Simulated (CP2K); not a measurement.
# C8H10O (2,4-Dimethylphenol): a first try and a second

Wanted: energy and gradient of C8H10O (2,4-Dimethylphenol), GFN0-xTB.

The results are computed with CP2K 2026.2.

2 further runs of the same task are left out: 2 set aside as unsound or not needed.

### Step 1. Starting point

The species is C8H10O (19 atoms), meant as a singlet with charge 0. SMILES: `Cc1ccc(O)c(C)c1`. The coordinates come from a GFN2-xTB relaxation. This is one conformer, not always the lowest.

Some bond lengths: C1–C2 1.500 Å, C2–C3 1.388 Å, C3–C4 1.380 Å, C4–C5 1.389 Å, C5–O6 1.365 Å, C5–C7 1.397 Å, C7–C8 1.504 Å, C2–C9 1.388 Å, C7–C9 1.386 Å, C1–H10 1.087 Å, C1–H11 1.088 Å, C1–H12 1.091 Å, C3–H13 1.080 Å, C4–H14 1.079 Å, O6–H15 0.964 Å, C8–H16 1.092 Å. Some angles: C1–C2–C3 121.0°, C1–C2–C9 120.7°, C3–C2–C9 118.3°, C2–C3–C4 120.7°, C3–C4–C5 120.3°, C4–C5–O6 117.8°, C4–C5–C7 120.0°, O6–C5–C7 122.2°, C5–C7–C8 120.6°, C5–C7–C9 118.5°.

### Step 2. The input as first written

molecule.xyz reads:

```xyz
19

C      2.596410    -1.028590    -0.591800
C      1.302390    -0.283540    -0.453310
C      1.110150     0.937870    -1.084690
C     -0.075310     1.629470    -0.936320
C     -1.096150     1.111440    -0.149670
O     -2.246660     1.838000    -0.040950
C     -0.925870    -0.115990     0.495990
C     -2.023460    -0.690340     1.349550
C      0.274460    -0.789360     0.329900
H      3.069430    -0.807900    -1.545840
H      2.436370    -2.101900    -0.517650
H      3.284840    -0.735100     0.201680
H      1.894700     1.353080    -1.700150
H     -0.235730     2.577900    -1.424080
H     -2.868310     1.371420     0.529240
H     -2.265070    -0.023820     2.180050
H     -2.929770    -0.858370     0.764150
H     -1.713070    -1.644480     1.766410
H      0.410630    -1.739800     0.827470
```

calc.inp reads:

```
&GLOBAL
  PROJECT calc
  RUN_TYPE FREQ
  PRINT_LEVEL MEDIUM
&END GLOBAL

&FORCE_EVAL
  METHOD QUICKSTEP
  &DFT
    &QS
      METHOD XTB
      EPS_DEFAULT 1.0E-10
      &XTB
        GFN_TYPE 0
        CHECK_ATOMIC_CHARGES F
      &END XTB
    &END QS
    &POISSON
      PERIODIC NONE
      POISSON_SOLVER ANALYTIC
    &END POISSON
    &SCF
      SCF_GUESS ATOMIC
      EPS_SCF 1.0E-06
      MAX_SCF 150
      ADDED_MOS 2
      &DIAGONALIZATION
        ALGORITHM STANDARD
      &END DIAGONALIZATION
      &MIXING
        METHOD DIRECT_P_MIXING
        ALPHA 0.4
      &END MIXING
      &SMEAR ON
        METHOD FERMI_DIRAC
        ELECTRONIC_TEMPERATURE [K] 300
      &END SMEAR
    &END SCF
    ! extra output
    &PRINT
      &MOMENTS
        PERIODIC F
        REFERENCE COM
        MAX_MOMENT 1
      &END MOMENTS
      &MO ON
        ENERGIES T
        OCCUPATION_NUMBERS T
        NDIGITS 6
        &EACH
          QS_SCF 0
        &END EACH
        ADD_LAST NUMERIC
      &END MO
      &HIRSHFELD OFF
      &END HIRSHFELD
    &END PRINT
  &END DFT
  &SUBSYS
    ! vacuum box
    &CELL
      ABC 16.2 14.7 13.9
      PERIODIC NONE
    &END CELL
    &TOPOLOGY
      COORD_FILE_NAME molecule.xyz
      COORD_FILE_FORMAT XYZ
      &CENTER_COORDINATES
      &END CENTER_COORDINATES
    &END TOPOLOGY
  &END SUBSYS
  ! extra output
  &PRINT
    &FORCES ON
    &END FORCES
  &END PRINT
&END FORCE_EVAL
```

Launch:

```bash
$ OMP_NUM_THREADS=1 cp2k.psmp -i calc.inp > calc.out 2>&1
```

Log:

```text
*******************************************************************************
 *   ___                                                                       *
 *  /   \                                                                      *
 * [ABORT]                                                                     *
 *  \___/                   invalid value for enumeration:FREQ                 *
 *    |                                                                        *
 *  O/|                                                                        *
 * /| |                                                                        *
 * / \                                     input/input_enumeration_types.F:215 *
 *******************************************************************************

 ===== Routine Calling Stack =====

            4 val_create_parsing
            3 section_vals_parse
            2 section_vals_parse
            1 read_input
```

Wall time 0.8 s (1 thread of Intel Xeon 6975P-C (Granite Rapids), shared host); peak memory 0.16 GiB.

### Step 3. Reading the log

The program refused the input.

The telling line is `\___/                   invalid value for enumeration:FREQ`. Cause: unknown run type.

### Step 4. Second attempt

molecule.xyz is that of step 2.

molecule.inp reads:

```
&GLOBAL
 PROJECT molecule
 RUN_TYPE ENERGY_FORCE
 PRINT_LEVEL MEDIUM
&END GLOBAL
&FORCE_EVAL
 METHOD Quickstep
 &DFT
  CHARGE 0
  MULTIPLICITY 1
  # Quickstep
  &QS
   METHOD XTB
   EPS_DEFAULT 1.0E-10
   &XTB
    GFN_TYPE 0
    CHECK_ATOMIC_CHARGES F
   &END XTB
  &END QS
  # no periodic images
  &POISSON
   PERIODIC NONE
   POISSON_SOLVER ANALYTIC
  &END POISSON
  # self-consistent field
  &SCF
   SCF_GUESS ATOMIC
   EPS_SCF 1.0E-06
   MAX_SCF 150
   ADDED_MOS 2
   MAX_DIIS 2
   &DIAGONALIZATION
    ALGORITHM STANDARD
   &END DIAGONALIZATION
   &MIXING
    METHOD DIRECT_P_MIXING
    ALPHA 0.4
   &END MIXING
   &SMEAR ON
    METHOD FERMI_DIRAC
    ELECTRONIC_TEMPERATURE [K] 300
   &END SMEAR
  &END SCF
  &PRINT
   &MOMENTS
    PERIODIC F
    REFERENCE COM
    MAX_MOMENT 1
   &END MOMENTS
   &MO ON
    ENERGIES T
    OCCUPATION_NUMBERS T
    NDIGITS 6
    &EACH
     QS_SCF 0
    &END EACH
    ADD_LAST NUMERIC
   &END MO
   &HIRSHFELD OFF
   &END HIRSHFELD
  &END PRINT
 &END DFT
 &SUBSYS
  &CELL
   ABC [angstrom] 16.2 14.7 13.9
   PERIODIC NONE
  &END CELL
  &TOPOLOGY
   COORD_FILE_NAME molecule.xyz
   COORD_FILE_FORMAT XYZ
   &CENTER_COORDINATES
   &END CENTER_COORDINATES
  &END TOPOLOGY
 &END SUBSYS
 &PRINT
  &FORCES ON
  &END FORCES
 &END PRINT
&END FORCE_EVAL
```

Launch:

```bash
$ OMP_NUM_THREADS=1 cp2k.psmp molecule.inp > molecule.out
```

Log:

```text
CP2K| version string:                                       CP2K version 2026.2
[...]
 GLOBAL| Method name                                                        CP2K
[...]
 GLOBAL| Run type                                                   ENERGY_FORCE
[...]
                             - Atoms:                                         19
[...]
                             - Spherical basis functions:                     56
[...]
 Number of electrons:                                                         48
[...]
  Fermi energy:                                                -0.29687159098343
[...]
 TB_DIPOLE| Moment [Debye]         -1.61525053       0.02306149       0.75581998
 TB_DIPOLE| Derivative [a.u.]       0.00000000       0.00000000       0.00000000
[...]
 ENERGY| Total FORCE_EVAL ( QS ) energy [hartree]            -25.678718361261328
 FORCES| Atomic forces [hartree/bohr]
 FORCES|   Atom     x               y               z               |f|
 FORCES|      1  1.17635183E-06  7.05328571E-04  6.24795886E-04   9.42263061E-04
 FORCES|      2 -2.33732865E-03  2.30761732E-03 -6.97531564E-04   3.35778993E-03
 FORCES|      3  3.08590262E-04 -2.52250614E-03  1.41782290E-03   2.91006648E-03
 FORCES|      4 -3.68193120E-03 -1.90750575E-03  2.80458473E-03   5.00608540E-03
 FORCES|      5 -1.86213921E-02  5.25509232E-03  5.58824258E-03   2.01395306E-02
 FORCES|      6  1.57603020E-02 -9.88476393E-03 -1.48288681E-03   1.86626533E-02
 FORCES|      7  2.06800189E-03  9.81368243E-04 -1.57156106E-03   2.77660217E-03
 FORCES|      8  1.01323139E-03 -9.15431335E-05 -3.98787430E-04   1.09272568E-03
 FORCES|      9 -2.71234854E-03  1.98541734E-03  2.09429912E-04   3.36787433E-03
 FORCES|     10  4.05839761E-04  1.07511748E-03 -2.43535078E-03   2.69286408E-03
 FORCES|     11 -1.34992862E-03 -2.17321593E-03  3.10502466E-04   2.57712758E-03
 FORCES|     12  9.81273656E-04  8.04157310E-04  1.67321459E-03   2.09981286E-03
 FORCES|     13  2.85070651E-03  8.95001361E-04 -1.91618233E-03   3.54955064E-03
[...]
```

Wall time 0.88 s (1 thread of Intel Xeon 6975P-C (Granite Rapids), shared host); peak memory 0.19 GiB.

### Step 5. Summary of results

Level: GFN0-xTB.

```
                                 quantity          value
                             total energy   -25.67872 Eh
dipole moment (from atomic charges alone)         1.78 D
                              HOMO energy      -10.74 eV
                              LUMO energy       -7.20 eV
                            HOMO–LUMO gap        3.54 eV
                        dispersion energy  -18.75 kJ/mol
                 largest force on an atom     1.036 eV/Å
```

The dipole comes from point charges on the atoms alone, without atomic dipoles, so it is partial. The largest force is 1.04 eV/Å: the shape isn't a stationary point for this species at this level.
